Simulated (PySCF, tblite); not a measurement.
**C₅H₇AlBrCl: geometry, infrared bands and NMR shifts**

What infrared bands and NMR shifts should C₅H₇AlBrCl (`CC#C[C@H](C)[Al]([Cl])[Br]`) show?

Computed with tblite 0.8.0 and PySCF 2.14.0, with density-fitted response routines of our own, on a single molecule in the gas phase. Atoms are numbered from 0 throughout.

## 1. Starting geometry

15 atoms, charge 0, multiplicity 1; geometry from: force field or distance geometry start.

Bonds of the start (Å): C0–C1 1.46, C1–C2 1.22, C2–C3 1.47, C3–C4 1.55, C3–Al5 1.99, Al5–Cl6 2.23, Al5–Br7 2.39, C0–H8 1.11, C0–H9 1.12, C0–H10 1.11, C3–H11 1.08, C4–H12 1.13, C4–H13 1.10, C4–H14 1.13.

## 2. Relaxing the molecule with GFN2-xTB

The job: settings as JSON, then the geometry in Å.

```
{"job": {"kind": "relax", "xc": "GFN2-xTB", "basis": "xTB"}, "charge": 0, "multiplicity": 1}
C     -2.884300     0.857700    -0.130500
C     -1.501700     0.394400    -0.233300
C     -0.352500    -0.012500    -0.310500
C      1.021500    -0.512800    -0.423600
C      1.143900    -1.758300     0.490600
Al     2.287000     0.909600     0.159600
Cl     1.448000     2.432100     1.558800
Br     3.941500     1.569800    -1.437200
H     -3.049100     1.551000    -0.983600
H     -3.024600     1.383500     0.844500
H     -3.616700     0.025900    -0.175600
H      1.200500    -0.746900    -1.466500
H      1.454200    -1.460000     1.532700
H      1.836700    -2.469600     0.011000
H      0.091100    -2.156000     0.541700
```

On the command line:

```sh
$ OMP_NUM_THREADS=1 python probes_run.py task.json out
```

One launch serves the whole session: the jobs run in the order shown.

The program printed:

```text
step      E/eV     max force
  0    -653.43245    2.641
  1    -653.64093    4.036
  2    -653.93959    1.915
  3    -654.03546    0.928
  4    -654.07565    0.838
  5    -654.11536    0.610
  6    -654.13762    0.509
  7    -654.16133    0.594
  8    -654.17578    0.423
  9    -654.18306    0.193
 10    -654.18650    0.142
 11    -654.18902    0.145
 12    -654.19173    0.142
 13    -654.19468    0.191
 14    -654.19732    0.175
 15    -654.19955    0.125
 16    -654.20153    0.125
 17    -654.20356    0.141
 18    -654.20594    0.154
 19    -654.20847    0.125
 20    -654.21058    0.101
 21    -654.21226    0.109
 22    -654.21385    0.137
 23    -654.21575    0.135
 24    -654.21847    0.143
 25    -654.22189    0.130
 26    -654.22534    0.139
 27    -654.22801    0.157
 28    -654.23028    0.161
 29    -654.23343    0.152
 30    -654.23748    0.162
 31    -654.24010    0.260
 32    -654.24372    0.147
 33    -654.24624    0.111
 34    -654.24767    0.083
 35    -654.24934    0.079
 36    -654.25080    0.084
 37    -654.25194    0.078
 38    -654.25255    0.070
 39    -654.25310    0.055
 40    -654.25383    0.070
 41    -654.25467    0.076
 42    -654.25538    0.061
 43    -654.25585    0.062
 44    -654.25627    0.061
 45    -654.25674    0.059
 46    -654.25729    0.042
 47    -654.25751    0.033
 48    -654.25764    0.031
 49    -654.25777    0.030
 50    -654.25794    0.029
 51    -654.25807    0.028
 52    -654.25817    0.023
 53    -654.25825    0.024
 54    -654.25835    0.028
 55    -654.25845    0.026
 56    -654.25854    0.024
 57    -654.25861    0.023
 58    -654.25870    0.025
 59    -654.25882    0.028
 60    -654.25891    0.021
 61    -654.25898    0.021
 62    -654.25903    0.019
 63    -654.25911    0.024
 64    -654.25921    0.031
 65    -654.25933    0.028
 66    -654.25942    0.025
 67    -654.25953    0.026
 68    -654.25967    0.033
 69    -654.25988    0.043
 70    -654.26011    0.044
 71    -654.26031    0.037
 72    -654.26049    0.040
 73    -654.26075    0.044
 74    -654.26113    0.061
 75    -654.26158    0.060
 76    -654.26198    0.052
 77    -654.26229    0.044
 78    -654.26255    0.042
 79    -654.26287    0.049
 80    -654.26319    0.055
 81    -654.26350    0.052
 82    -654.26377    0.050
 83    -654.26418    0.051
 84    -654.26445    0.065
 85    -654.26498    0.071
 86    -654.26549    0.050
 87    -654.26586    0.042
 88    -654.26634    0.047
 89    -654.26689    0.084
 90    -654.26822    0.110
 91    -654.26872    0.131
 92    -654.27117    0.085
 93    -654.27239    0.101
 94    -654.27332    0.082
 95    -654.27453    0.078
 96    -654.27628    0.082
 97    -654.27795    0.085
 98    -654.27820    0.170
 99    -654.28069    0.100
100    -654.28221    0.118
101    -654.28654    0.195
102    -654.29015    0.198
103    -654.29323    0.363
104    -654.29760    0.256
105    -654.29970    0.109
106    -654.30067    0.064
107    -654.30145    0.052
108    -654.30201    0.057
109    -654.30236    0.061
110    -654.30267    0.060
111    -654.30298    0.065
112    -654.30352    0.074
113    -654.30449    0.085
114    -654.30608    0.101
115    -654.30824    0.095
116    -654.31011    0.084
117    -654.30969    0.147
118    -654.31087    0.093
119    -654.31122    0.030
120    -654.31136    0.019
121    -654.31150    0.067
122    -654.31171    0.029
123    -654.31182    0.021
124    -654.31195    0.021
125    -654.31200    0.022
126    -654.31204    0.022
127    -654.31210    0.021
128    -654.31220    0.019
129    -654.31238    0.032
130    -654.31262    0.042
131    -654.31286    0.040
132    -654.31309    0.043
133    -654.31331    0.028
134    -654.31353    0.028
135    -654.31377    0.032
136    -654.31400    0.023
137    -654.31415    0.039
138    -654.31424    0.033
139    -654.31435    0.028
140    -654.31456    0.035
141    -654.31468    0.037
142    -654.31484    0.032
143    -654.31494    0.019
144    -654.31503    0.022
145    -654.31511    0.019
146    -654.31520    0.024
147    -654.31526    0.017
148    -654.31531    0.010
```

Step by step: (not every step is listed)

```tsv
step	energy from step 0 (eV)	largest force (eV/Å)
0	0.0000	2.6413
1	-0.2085	4.0356
2	-0.5071	1.9151
3	-0.6030	0.9276
4	-0.6432	0.8375
5	-0.6829	0.6100
6	-0.7052	0.5091
7	-0.7289	0.5936
8	-0.7433	0.4227
21	-0.7798	0.1091
34	-0.8152	0.0832
47	-0.8251	0.0330
60	-0.8265	0.0212
73	-0.8283	0.0438
86	-0.8330	0.0501
99	-0.8482	0.1000
112	-0.8711	0.0736
125	-0.8795	0.0224
138	-0.8818	0.0335
143	-0.8825	0.0188
144	-0.8826	0.0222
145	-0.8827	0.0189
146	-0.8827	0.0241
147	-0.8828	0.0175
148	-0.8829	0.0099
```

Distances of close pairs at the start and the end, largest changes first:

```tsv
bond	before (Å)	after (Å)	change (Å)
Al5–Cl6	2.232	2.023	-0.208
Al5–Br7	2.392	2.270	-0.123
C4–H12	1.127	1.090	-0.038
C4–H14	1.127	1.090	-0.037
C3–Al5	1.991	2.022	+0.031
C0–H9	1.117	1.090	-0.026
C0–H8	1.112	1.090	-0.022
C1–C2	1.222	1.202	-0.020
```

The next job starts from the end point, and lists it.

## 3. Harmonic vibrations with GFN2-xTB

The job: settings as JSON, then the geometry in Å.

```
{"job": {"kind": "ir", "xc": "GFN2-xTB", "basis": "xTB"}, "charge": 0, "multiplicity": 1}
C     -2.941831     0.844160     0.127359
C     -1.580212     0.422053    -0.125001
C     -0.453576     0.064136    -0.340438
C      0.897127    -0.416191    -0.568132
C      1.193223    -1.706683     0.217141
Al     2.126862     1.098042    -0.035060
Cl     1.590171     3.047875     0.029873
Br     4.255165     0.522366     0.503454
H     -3.257060     1.558631    -0.632751
H     -3.014509     1.315984     1.107428
H     -3.610472    -0.016539     0.100467
H      0.990381    -0.641529    -1.643035
H      0.988285    -1.568028     1.278276
H      2.240126    -1.991022     0.104498
H      0.571906    -2.525266    -0.145992
```

The program printed:

```text
mode    cm-1     km/mol
  1      15.9      0.73
  2      22.1      0.02
  3      40.3      0.45
  4      86.2      5.14
  5     105.8      6.27
  6     116.5      2.01
  7     152.4      6.65
  8     194.2      4.93
  9     213.1     11.73
 10     233.0     12.37
 11     278.3      0.38
 12     297.5      0.42
 13     386.7     38.89
 14     438.0      9.88
 15     553.3     46.72
 16     628.4    117.23
 17     751.0      8.91
 18     954.6      5.54
 19     999.4     13.92
 20    1021.0      7.18
 21    1028.0     11.56
 22    1065.7      6.21
 23    1118.0      6.94
 24    1190.6     33.34
 25    1264.0     13.18
 26    1391.5      1.93
 27    1405.8      2.29
 28    1457.3      5.24
 29    1459.4      4.91
 30    1484.8      5.64
 31    1495.4      7.42
 32    2382.0      5.31
 33    2821.0     18.04
 34    2995.7     14.67
 35    2995.8     43.04
 36    2999.8     28.43
 37    3003.9     40.94
 38    3007.9     31.64
 39    3013.2     11.78
```

The strongest bands and the atoms that carry them (share of the mass-weighted mode):

```tsv
cm⁻¹	km/mol	atoms
387	38.9	Al5 27 %, C3 21 %, C2 15 %, Br7 13 %
553	46.7	Al5 51 %, C3 21 %
628	117.2	Al5 59 %, Cl6 22 %, C3 10 %
1191	33.3	H11 29 %, C2 19 %, C1 16 %
2996	43.0	H13 42 %, H9 23 %, H10 22 %
3000	28.4	H9 33 %, H8 31 %, H10 27 %
3004	40.9	H14 66 %, H12 19 %
3008	31.6	H8 62 %, H9 18 %, H10 18 %
```

## 4. Shielding tensors: PBE0/pcSseg-1

Same as in step 3 but for these lines:

```diff
@@ -1,2 +1,2 @@
-{"job": {"kind": "ir", "xc": "GFN2-xTB", "basis": "xTB"}, "charge": 0, "multiplicity": 1}
+{"job": {"kind": "nmr", "xc": "PBE0", "basis": "pcSseg-1"}, "charge": 0, "multiplicity": 1}
 C     -2.941831     0.844160     0.127359
```

Method: GIAO PBE0/pcSseg-1 NMR shielding, non-relativistic, gas phase.

The program printed:

```text
coarse grid: 63208 points
cycle   1  E = -3470.4158121966  dE = -3.738e-01  |g| = 8.107e-01  |ddm| = 4.164e+00
cycle   2  E = -3470.4195165209  dE = -3.704e-03  |g| = 5.601e-01  |ddm| = 1.344e+00
cycle   3  E = -3470.4830430734  dE = -6.353e-02  |g| = 1.416e-01  |ddm| = 8.544e-01
cycle   4  E = -3470.4882948943  dE = -5.252e-03  |g| = 3.041e-02  |ddm| = 2.055e-01
cycle   5  E = -3470.4883810900  dE = -8.620e-05  |g| = 2.025e-02  |ddm| = 3.638e-02
cycle   6  E = -3470.4884807294  dE = -9.964e-05  |g| = 3.001e-03  |ddm| = 1.722e-02
cycle   7  E = -3470.4884827741  dE = -2.045e-06  |g| = 8.145e-04  |ddm| = 3.603e-03
final grid: 130360 points
cycle   8  E = -3470.4884576888  dE =  2.836e-08  |g| = 1.021e-03  |ddm| = 3.507e-03
cycle   9  E = -3470.4884574486  dE =  2.403e-07  |g| = 1.445e-03  |ddm| = 2.583e-03
cycle  10  E = -3470.4884579162  dE = -4.677e-07  |g| = 3.479e-04  |ddm| = 1.439e-03
cycle  11  E = -3470.4884579458  dE = -2.957e-08  |g| = 2.471e-05  |ddm| = 2.933e-04
cycle  12  E = -3470.4884579459  dE = -1.237e-10  |g| = 5.789e-06  |ddm| = 2.864e-05
converged SCF energy = -3470.4884579459

GIAO shielding tensors (ppm)
atom      isotropic    diamagn.    paramagn.     s11        s22        s33       span
  0 C      181.901     253.856     -71.955    173.816    174.957    196.932     23.116
  1 C      103.075     268.778    -165.703     21.048     26.994    261.185    240.138
  2 C      100.419     264.846    -164.427      6.495     17.499    277.263    270.768
  3 C      169.469     249.868     -80.399    158.390    167.715    182.302     23.913
  4 C      166.384     246.052     -79.668    151.141    164.897    183.115     31.973
  5 Al     368.312     794.593    -426.280    338.091    361.468    405.378     67.287
  6 Cl     903.607    1149.081    -245.474    752.173    944.536   1014.112    261.939
  7 Br    2589.781    3124.572    -534.791   2249.478   2637.265   2882.601    633.123
  8 H       29.696      28.646       1.050     24.426     27.998     36.665     12.240
  9 H       29.706      30.139      -0.432     24.310     28.439     36.370     12.060
 10 H       29.683      28.880       0.804     24.107     27.898     37.045     12.938
 11 H       29.599      30.673      -1.074     25.250     28.728     34.820      9.570
 12 H       30.533      30.475       0.058     27.779     28.494     35.326      7.547
 13 H       30.139      29.393       0.746     23.964     30.746     35.707     11.742
 14 H       29.978      29.524       0.455     25.351     27.705     36.879     11.528
```

Run time: 72 s. Hardware: 1 thread of Arm Neoverse N1, shared host; peak memory 0.87 GiB.

The references, computed at this level on geometries of the same kind, shield at (ppm): 1H TMS 31.72, 13C TMS 186.9, 27Al AlH4- 490.0, 35Cl HCl 950, 79Br HBr 2622. Their shielding less the atom's gives the shift. The references are single molecules in the gas phase. Shifts against hydride references such as AlH4− lie on their own scale. Atoms listed in one row are averaged.

```tsv
atoms	environment	σ (ppm)	δ (ppm)
C2	alkyne carbon	100.4	86.5
C1	alkyne carbon	103.1	83.8
C4	methyl carbon	166.4	20.5
C3	propargylic sp3 CH bonded to Al	169.5	17.5
C0	propargylic methyl carbon	181.9	5.0
H11	hydrogen on a propargylic sp3 CH bonded to Al	29.60	2.12
H8, H9, H10	hydrogen on a propargylic methyl carbon	29.70	2.02
H12, H13, H14	hydrogen on a methyl carbon	30.22	1.50
Al5	aluminium bonded to C, Br, Cl	368.3	121.7
Cl6	chlorine bonded to Al	904	46
Br7	bromine bonded to Al	2590	32
```

The run also stored atomic charges by several schemes (e):

```tsv
atoms	Mulliken	IAO	Hirshfeld	ESP fit
C0	-0.18	-0.43	-0.10	-0.56
C1	-0.31	-0.07	-0.06	0.11
C2	0.10	-0.09	-0.08	-0.39
C3	-0.69	-0.44	-0.14	0.28
C4	-0.21	-0.40	-0.12	-0.37
Al5	1.00	0.91	0.50	0.54
Cl6	-0.31	-0.31	-0.17	-0.23
Br7	-0.38	-0.29	-0.17	-0.24
```

Mayer bond orders: C0–C1 1.23, C1–C2 2.59, C2–C3 0.93, C3–C4 1.03, C3–Al5 0.84, Al5–Cl6 1.08, Al5–Br7 0.97.

## 5. Summary of results

| quantity | value |
| --- | --- |
| strongest single infrared mode (GFN2-xTB) | 628 cm⁻¹, 117 km/mol |
| zero-point energy (GFN2-xTB) | 64.4 kcal/mol |
| 13C shifts against TMS (PBE0/pcSseg-1) | 86.5, 83.8, 20.5, 17.5, 5.0 ppm |
| 1H shifts against TMS (PBE0/pcSseg-1, means over atoms taken as alike) | 2.12, 2.02, 1.50 ppm |
| 27Al shifts against AlH4- (PBE0/pcSseg-1) | 121.7 ppm |
| 35Cl shifts against HCl (PBE0/pcSseg-1) | 46 ppm |
| 79Br shifts against HBr (PBE0/pcSseg-1) | 32 ppm |

In words: Relaxing lowered the energy by 0.883 eV in 148 steps; the close pair that moved most is Al5–Cl6, from 2.232 to 2.023 Å. All 39 modes are real, so the xTB geometry is a minimum. The strongest single mode, at 628 cm⁻¹, moves mainly Al5. GFN2-xTB is a fitted tight-binding method: band positions and strengths are rough. Its intensities can rank the bands wrongly. At PBE0/pcSseg-1: Shielding is most anisotropic at Br7 (span 633 ppm, paramagnetic term -535 ppm). Spin-orbit coupling is left out, which matters for shieldings and couplings at and beside the heavy atoms.
